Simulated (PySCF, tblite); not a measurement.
# C5H9BrOSi: geometry, infrared bands and NMR shifts

Wanted: the infrared bands and NMR shifts of C5H9BrOSi (`CC(=O)[Si@H](Br)C1CC1`), by calculation.

Programs: tblite 0.8.0 and PySCF 2.14.0, with density-fitted response routines of our own. Each step states its level of theory. These are calculated values for one molecule in the gas phase, unless marked as measured. Atoms count from 0, in the outputs and in this text.

## (1) The starting structure

17 atoms, charge 0, multiplicity 1; geometry from: force field or distance geometry start.

Bonds of the start (Å): C0–C1 1.48, C1–O2 1.24, C1–Si3 1.82, Si3–Br4 2.27, Si3–C5 1.87, C5–C6 1.52, C6–C7 1.51, C7–C5 1.50, C0–H8 1.11, C0–H9 1.09, C0–H10 1.12, Si3–H11 1.49, C5–H12 1.09, C6–H13 1.09, C6–H14 1.11, C7–H15 1.11, C7–H16 1.10.

## (2) Optimising the geometry with GFN2-xTB

What the job is given:

```
{"job": {"kind": "relax", "xc": "GFN2-xTB", "basis": "xTB"}, "charge": 0, "multiplicity": 1}
C      2.696300    -0.352600    -0.609700
C      1.987600     0.505600     0.363900
O      2.588100     1.527400     0.729900
Si     0.359100     0.170800     1.093000
Br     0.287300    -1.694200     2.379600
C     -1.048700     0.146300    -0.131300
C     -2.335900     0.746600     0.397400
C     -2.176500    -0.747900     0.304100
H      2.111600    -1.231900    -0.935700
H      3.629500    -0.679100    -0.144500
H      2.947600     0.268800    -1.512200
H      0.041900     1.284700     2.027500
H     -0.825900     0.223800    -1.190600
H     -3.008400     1.175800    -0.342600
H     -2.348900     1.185600     1.417000
H     -2.833000    -1.210200    -0.456300
H     -2.078800    -1.307400     1.250100
```

Started as:

```bash
$ OMP_NUM_THREADS=1 python probes_run.py task.json out
```

The driver reads the jobs from task.json and runs them one after another.

What it wrote:

```text
step      E/eV     max force
  0    -684.29490    3.741
  1    -684.46828    3.226
  2    -684.55452    0.809
  3    -684.57857    0.417
  4    -684.61513    0.395
  5    -684.63640    0.391
  6    -684.66023    0.352
  7    -684.67342    0.241
  8    -684.68291    0.184
  9    -684.69007    0.206
 10    -684.69829    0.223
 11    -684.70638    0.200
 12    -684.71314    0.206
 13    -684.71890    0.195
 14    -684.72489    0.165
 15    -684.72967    0.153
 16    -684.73219    0.112
 17    -684.73378    0.108
 18    -684.73552    0.094
 19    -684.73755    0.122
 20    -684.73947    0.118
 21    -684.74100    0.100
 22    -684.74245    0.115
 23    -684.74412    0.085
 24    -684.74582    0.097
 25    -684.74724    0.086
 26    -684.74845    0.089
 27    -684.74979    0.090
 28    -684.75141    0.089
 29    -684.75309    0.088
 30    -684.75460    0.095
 31    -684.75607    0.106
 32    -684.75785    0.097
 33    -684.75980    0.124
 34    -684.76137    0.116
 35    -684.76245    0.076
 36    -684.76339    0.066
 37    -684.76436    0.068
 38    -684.76519    0.081
 39    -684.76573    0.059
 40    -684.76611    0.040
 41    -684.76652    0.046
 42    -684.76697    0.070
 43    -684.76740    0.074
 44    -684.76773    0.046
 45    -684.76799    0.042
 46    -684.76829    0.046
 47    -684.76870    0.068
 48    -684.76919    0.074
 49    -684.76964    0.060
 50    -684.76998    0.068
 51    -684.77033    0.066
 52    -684.77085    0.082
 53    -684.77167    0.101
 54    -684.77263    0.089
 55    -684.77336    0.063
 56    -684.77380    0.056
 57    -684.77421    0.051
 58    -684.77478    0.072
 59    -684.77543    0.098
 60    -684.77603    0.084
 61    -684.77654    0.084
 62    -684.77700    0.078
 63    -684.77770    0.073
 64    -684.77882    0.084
 65    -684.77979    0.075
 66    -684.78034    0.054
 67    -684.78068    0.060
 68    -684.78099    0.057
 69    -684.78142    0.051
 70    -684.78227    0.066
 71    -684.78271    0.064
 72    -684.78333    0.060
 73    -684.78404    0.065
 74    -684.78501    0.092
 75    -684.78594    0.095
 76    -684.78686    0.066
 77    -684.78802    0.085
 78    -684.78941    0.134
 79    -684.79157    0.164
 80    -684.79404    0.159
 81    -684.79755    0.149
 82    -684.79873    0.154
 83    -684.80063    0.076
 84    -684.80164    0.086
 85    -684.80192    0.057
 86    -684.80222    0.052
 87    -684.80279    0.044
 88    -684.80328    0.059
 89    -684.80378    0.053
 90    -684.80407    0.038
 91    -684.80420    0.025
 92    -684.80429    0.024
 93    -684.80438    0.026
 94    -684.80446    0.021
 95    -684.80451    0.022
 96    -684.80457    0.018
 97    -684.80462    0.020
 98    -684.80468    0.023
 99    -684.80474    0.027
100    -684.80479    0.027
101    -684.80483    0.021
102    -684.80487    0.016
103    -684.80491    0.015
104    -684.80494    0.014
105    -684.80499    0.015
106    -684.80503    0.015
107    -684.80506    0.013
108    -684.80509    0.012
109    -684.80511    0.009
```

The steps of the relaxation: (not every step is listed)

```csv
step,energy from step 0 (eV),largest force (eV/Å)
0,0.0000,3.7412
1,-0.1734,3.2262
2,-0.2596,0.8087
3,-0.2837,0.4173
4,-0.3202,0.3950
5,-0.3415,0.3912
6,-0.3653,0.3524
7,-0.3785,0.2409
8,-0.3880,0.1845
17,-0.4389,0.1079
26,-0.4536,0.0891
35,-0.4675,0.0756
44,-0.4728,0.0461
53,-0.4768,0.1014
62,-0.4821,0.0776
71,-0.4878,0.0643
80,-0.4991,0.1590
89,-0.5089,0.0533
98,-0.5098,0.0227
104,-0.5100,0.0141
105,-0.5101,0.0153
106,-0.5101,0.0154
107,-0.5102,0.0130
108,-0.5102,0.0117
109,-0.5102,0.0091
```

Close pairs (by a distance rule), those that changed most:

```csv
bond,before (Å),after (Å),change (Å)
C1–Si3,1.815,1.923,+0.108
C0–H10,1.124,1.088,-0.037
Si3–H11,1.488,1.456,-0.033
Si3–Br4,2.267,2.236,-0.031
C1–O2,1.240,1.209,-0.031
C6–H14,1.110,1.080,-0.030
C7–H15,1.106,1.080,-0.026
C7–H16,1.103,1.080,-0.023
```

The end geometry stands in the next job.

## (3) Harmonic vibrations with GFN2-xTB

What the job is given:

```
{"job": {"kind": "ir", "xc": "GFN2-xTB", "basis": "xTB"}, "charge": 0, "multiplicity": 1}
C      2.696492    -0.405147    -0.541876
C      1.988368     0.699467     0.186167
O      2.368091     1.847380     0.171864
Si     0.388512     0.281561     1.168638
Br     0.709844    -1.726395     2.097557
C     -1.076609     0.177935    -0.006181
C     -2.417443     0.712606     0.431976
C     -2.223248    -0.755131     0.281879
H      1.990890    -0.938920    -1.177290
H      3.083668    -1.115750     0.187590
H      3.518013    -0.014368    -1.137966
H      0.209360     1.196768     2.286312
H     -0.848822     0.320428    -1.057912
H     -3.018916     1.233221    -0.298027
H     -2.506957     1.118291     1.428882
H     -2.688858    -1.254887    -0.554420
H     -2.179381    -1.365030     1.172357
```

What it wrote:

```text
mode    cm-1     km/mol
  1     -19.9      0.15
  2      17.7      6.79
  3      78.2      1.49
  4      93.4      9.75
  5     113.3      9.07
  6     136.6      5.03
  7     237.3      0.80
  8     258.8      1.40
  9     286.3     10.81
 10     394.9     38.63
 11     429.0      7.14
 12     452.7     17.17
 13     620.1     77.25
 14     644.7    102.04
 15     658.2    211.45
 16     692.0    122.83
 17     807.1      3.61
 18     848.6      9.83
 19     945.9      2.60
 20     950.2      1.74
 21     972.9      1.18
 22     996.0     48.39
 23    1031.0     14.18
 24    1074.5      0.79
 25    1082.3      0.89
 26    1100.7      0.70
 27    1138.0     59.81
 28    1154.8      0.34
 29    1244.4      3.19
 30    1341.4     20.69
 31    1362.6     30.64
 32    1442.9     16.71
 33    1450.4     22.38
 34    1450.9      0.23
 35    1490.2      1.42
 36    1733.2    226.84
 37    2326.6    218.37
 38    3006.9      6.27
 39    3013.7     18.99
 40    3016.8     13.20
 41    3040.0     18.78
 42    3083.7      9.82
 43    3085.9     13.11
 44    3088.8     22.49
 45    3104.1     57.74
```

The strongest bands and the atoms that carry them (share of the mass-weighted mode):

```csv
cm⁻¹,km/mol,atoms
620,77.2,"H11 48 %, C0 16 %, C1 13 %"
645,102.0,H11 70 %
658,211.4,"H11 51 %, Si3 24 %"
692,122.8,"Si3 40 %, C5 22 %"
1138,59.8,"C1 52 %, H10 24 %, C0 18 %"
1733,226.8,"C1 59 %, O2 39 %"
2327,218.4,H11 97 %
3104,57.7,"H15 29 %, H13 27 %, H16 19 %, H14 14 %"
```

## (4) NMR shieldings: PBE0/pcSseg-1

Same as in step 3 but for these lines:

```diff
@@ -1,2 +1,2 @@
-{"job": {"kind": "ir", "xc": "GFN2-xTB", "basis": "xTB"}, "charge": 0, "multiplicity": 1}
+{"job": {"kind": "nmr", "xc": "PBE0", "basis": "pcSseg-1"}, "charge": 0, "multiplicity": 1}
 C      2.696492    -0.405147    -0.541876
```

Method: GIAO PBE0/pcSseg-1 NMR shielding, non-relativistic, gas phase.

What it wrote:

```text
coarse grid: 67072 points
cycle   1  E = -3133.6400851888  dE = -1.426e-01  |g| = 1.043e+00  |ddm| = 3.849e+00
cycle   2  E = -3133.1758672914  dE =  4.642e-01  |g| = 1.744e+00  |ddm| = 2.145e+00
cycle   3  E = -3133.7560594882  dE = -5.802e-01  |g| = 3.889e-01  |ddm| = 1.874e+00
cycle   4  E = -3133.7826393456  dE = -2.658e-02  |g| = 9.849e-02  |ddm| = 3.162e-01
cycle   5  E = -3133.7846442413  dE = -2.005e-03  |g| = 2.777e-02  |ddm| = 1.044e-01
cycle   6  E = -3133.7848311056  dE = -1.869e-04  |g| = 6.573e-03  |ddm| = 2.976e-02
cycle   7  E = -3133.7848400374  dE = -8.932e-06  |g| = 2.314e-03  |ddm| = 7.668e-03
final grid: 140600 points
cycle   8  E = -3133.7848257743  dE =  1.881e-06  |g| = 3.911e-03  |ddm| = 5.641e-03
cycle   9  E = -3133.7848175143  dE =  8.260e-06  |g| = 7.657e-03  |ddm| = 7.850e-03
cycle  10  E = -3133.7848288537  dE = -1.134e-05  |g| = 7.814e-04  |ddm| = 5.277e-03
cycle  11  E = -3133.7848289928  dE = -1.391e-07  |g| = 5.991e-05  |ddm| = 7.088e-04
cycle  12  E = -3133.7848289937  dE = -8.904e-10  |g| = 1.500e-05  |ddm| = 7.415e-05
converged SCF energy = -3133.7848289937

GIAO shielding tensors (ppm)
atom      isotropic    diamagn.    paramagn.     s11        s22        s33       span
  0 C      149.113     250.800    -101.686    120.821    140.669    185.849     65.028
  1 C      -55.309     255.871    -311.180   -149.115   -111.250     94.439    243.554
  2 O     -508.982     397.950    -906.932  -1370.730   -502.490    346.274   1717.004
  3 Si     355.935     879.958    -524.023    287.704    362.144    417.956    130.252
  4 Br    2654.525    3127.000    -472.475   2532.474   2574.333   2856.767    324.293
  5 C      187.417     252.776     -65.360    151.390    180.406    230.453     79.063
  6 C      177.570     253.661     -76.091    149.453    175.691    207.565     58.112
  7 C      179.982     251.495     -71.513    148.639    177.870    213.436     64.796
  8 H       28.944      31.709      -2.765     25.431     29.850     31.551      6.121
  9 H       28.383      28.623      -0.240     22.954     30.266     31.929      8.975
 10 H       29.543      27.936       1.608     26.459     27.125     35.046      8.586
 11 H       26.979      29.416      -2.437     22.323     25.284     33.331     11.007
 12 H       31.723      33.902      -2.179     24.262     28.734     42.173     17.911
 13 H       30.724      30.469       0.255     24.742     25.933     41.496     16.753
 14 H       31.120      31.049       0.070     24.997     28.922     39.441     14.444
 15 H       30.801      30.628       0.172     25.052     26.030     41.320     16.268
 16 H       30.854      31.256      -0.402     24.316     29.542     38.705     14.390
```

It took 96 s on 1 thread of Arm Neoverse N1, shared host; peak memory 0.88 GiB.

Shifts follow as δ = σ(reference) − σ, with reference shieldings (ppm) from runs at the same level and on the same kind of geometry: ¹H TMS 31.72, ¹³C TMS 186.9, ²⁹Si TMS 349.2, ¹⁷O H2O 336.1, ⁷⁹Br HBr 2622. The references are single molecules in the gas phase, so shifts against H2O, NH3, PH3, H3PO4 or CFCl3 are not on the usual liquid scales and can be off by tens of ppm. Atoms listed in one row are averaged.

```csv
atoms,environment,σ (ppm),δ (ppm),δ scaled to CDCl3
C1,carbonyl carbon,-55.3,242.2,234.5
C0,methyl carbon α to a carbonyl,149.1,37.8,35.0
C6,three-membered-ring carbon,177.6,9.4,7.2
C7,three-membered-ring carbon,180.0,6.9,4.9
C5,three-membered-ring carbon,187.4,-0.5,-2.4
H11,"hydrogen on a silicon bonded to 2 C, Br",26.98,4.74,–
"H8, H9, H10",hydrogen on a methyl carbon α to a carbonyl,28.96,2.76,2.71
H13,hydrogen on a three-membered-ring carbon,30.72,0.99,1.04
H15,hydrogen on a three-membered-ring carbon,30.80,0.92,0.97
H16,hydrogen on a three-membered-ring carbon,30.85,0.86,0.92
H14,hydrogen on a three-membered-ring carbon,31.12,0.60,0.67
H12,hydrogen on a three-membered-ring carbon,31.72,-0.01,0.10
O2,carbonyl oxygen,-509.0,845.1,–
Si3,"silicon bonded to 2 C, Br, H",355.9,-6.8,–
Br4,bromine bonded to Si,2655,-32,–
```

The scaled column applies a straight-line fit of computed shieldings to shifts measured in CDCl3, with any fitted terms for Cl, Br or S neighbours (root-mean-square error 0.16 ppm for H, 1.9 ppm for C).

The run also stored atomic charges by several schemes (e):

```csv
atoms,Mulliken,IAO,Hirshfeld,ESP fit
C0,-0.26,-0.48,-0.13,-0.50
C1,-0.06,0.15,0.08,0.60
O2,-0.34,-0.38,-0.22,-0.46
Si3,0.92,0.81,0.35,-0.05
Br4,-0.39,-0.28,-0.11,-0.13
C5,-0.58,-0.43,-0.14,-0.11
C6,-0.20,-0.27,-0.08,-0.19
C7,-0.19,-0.27,-0.09,-0.37
```

Mayer bond orders: C0–C1 0.99, C1–O2 1.93, C1–Si3 0.83, Si3–Br4 0.90, Si3–C5 0.87, C5–C6 0.95, C6–C7 0.98, C7–C5 0.95.

Ring of atoms C5, C6, C7: NICS(0) -44.6, NICS(1) -8.6, NICS(1)zz -23.3 ppm (means of both faces).

In rings of three or four atoms NICS is ruled by the nearby σ bonds, so it says little on aromaticity.

Orbitals, density, ELF and potential are computed afterwards from the orbital file.

Frontier orbitals at PBE0/pcSseg-1, with the share of their density that lies nearest to each atom:

```csv
orbital,energy (eV),lies on
HOMO,-6.92,O2 49 %; C1 14 %; Si3 10 %
LUMO,-1.32,C1 40 %; O2 29 %; Si3 9 %
```

ELF in a plane through or near 7 of the atoms.

Ten even steps from ' ' (0.00) to '@' (1.00):
```
                                                        
                                                        
                                                        
              ..::==--                                  
            ..==**%%##--                                
          ..==####%%%%--            ..==--..            
            ==##******..          ..==##**::            
            ..==####++==--..------==**##**::            
        ....  ..++--::%%**--######%%--..++--..          
      ..##%%##++%%##++**====##--::%%++..**==..          
      --@@@@@@--::##--....::**..++++**%%**--..          
      ::%%@@%%::::##--    ..++**####==**==::            
        ::====++@@@@@@::    ::--==++%%@@%%--            
            ..==@@@@@@==      ....++@@@@@@##            
              ::%%@@@@..          ++@@@@@@##..          
                  ::              ..##@@%%::            
                                      ::                
                                                        
                                                        
                                                        
```
The map spans 12.5 Å across and 9.2 Å up, centred on the molecule. Atoms in the plane (x, y in Å): C0 (-2.8, -0.5), C1 (-2.0, 0.8), O2 (-2.3, 1.8), C5 (1.0, -0.1), C6 (2.4, 0.5), H8 (-2.2, -1.3), H15 (2.5, -1.7).

log10 of the density (e/Å³) in the same plane.

Values, 10 rows by 14 columns:
```
-4.0 -4.0 -4.0 -4.0 -4.0 -4.0 -4.0 -4.0 -4.0 -4.0 -4.0 -4.0 -4.0 -4.0
-4.0 -4.0 -4.0 -3.2 -2.3 -2.4 -3.2 -3.3 -3.6 -3.9 -4.0 -4.0 -4.0 -4.0
-4.0 -4.0 -3.4 -1.7 -0.6 -0.9 -2.0 -2.4 -2.7 -2.5 -2.5 -3.2 -4.0 -4.0
-4.0 -4.0 -2.7 -1.1  0.5  0.1 -1.2 -1.4 -1.5 -0.9 -0.9 -2.0 -3.3 -4.0
-4.0 -3.4 -1.9 -1.0 -0.1  0.2 -0.6 -0.4 -0.1  0.2  0.0 -1.5 -2.9 -4.0
-4.0 -2.9 -1.0  0.1  0.4 -0.6 -1.1 -0.2  1.1  0.1 -0.3 -1.6 -3.0 -4.0
-4.0 -3.1 -1.6 -0.6  0.1 -0.6 -1.9 -1.2 -0.6  0.0 -0.5 -1.9 -3.4 -4.0
-4.0 -3.9 -2.6 -1.9 -1.2 -1.5 -2.6 -2.3 -1.6 -0.6 -0.8 -2.2 -3.8 -4.0
-4.0 -4.0 -4.0 -3.4 -3.1 -3.3 -4.0 -3.9 -3.0 -2.4 -2.5 -3.4 -4.0 -4.0
-4.0 -4.0 -4.0 -4.0 -4.0 -4.0 -4.0 -4.0 -4.0 -4.0 -4.0 -4.0 -4.0 -4.0
```
The map spans 12.5 Å across and 9.2 Å up, centred on the molecule. Atoms in the plane (x, y in Å): C0 (-2.8, -0.5), C1 (-2.0, 0.8), O2 (-2.3, 1.8), C5 (1.0, -0.1), C6 (2.4, 0.5), H8 (-2.2, -1.3), H15 (2.5, -1.7).

On the surface of density 0.002 e/bohr³ the electrostatic potential runs from -1.48 V near O2 to 1.16 V near H8.

## (5) Outcome

| quantity | value |
| --- | --- |
| strongest single infrared mode (GFN2-xTB) | 1733 cm⁻¹, 227 km/mol |
| zero-point energy (GFN2-xTB) | 79.3 kcal/mol |
| ¹³C shifts against TMS (PBE0/pcSseg-1) | 242.2, 37.8, 9.4, 6.9, -0.5 ppm |
| ¹H shifts against TMS (PBE0/pcSseg-1, means over atoms taken as alike) | 4.74, 2.76, 0.99, 0.92, 0.86, 0.60, -0.01 ppm |
| ¹⁷O shifts against H2O (PBE0/pcSseg-1) | 845.1 ppm |
| ²⁹Si shifts against TMS (PBE0/pcSseg-1) | -6.8 ppm |
| ⁷⁹Br shifts against HBr (PBE0/pcSseg-1) | -32 ppm |
| surface potential, least and greatest | -1.48 V and 1.16 V |

**Reading.** Over 109 steps the energy fell by 0.510 eV; of the close pairs, C1–Si3 changed most, 1.815 to 1.923 Å. The lowest mode is slightly imaginary (20i cm⁻¹), a soft motion within the noise of the Hessian, so the minimum is not strictly shown. The strongest single mode, at 1733 cm⁻¹, moves mainly C1 and O2. Unscaled tight-binding wavenumbers are off by several per cent, some by more. Its intensities can rank the bands wrongly. At PBE0/pcSseg-1: The widest tensor belongs to O2: span 1717 ppm, with a paramagnetic part of -907 ppm. At PBE0/pcSseg-1, counted by nearest atom on the grid, the HOMO lies on O2 49 %; C1 14 %, the LUMO on C1 40 %; O2 29 %. Spin-orbit coupling is left out, which matters for shieldings and couplings at and beside the heavy atoms.
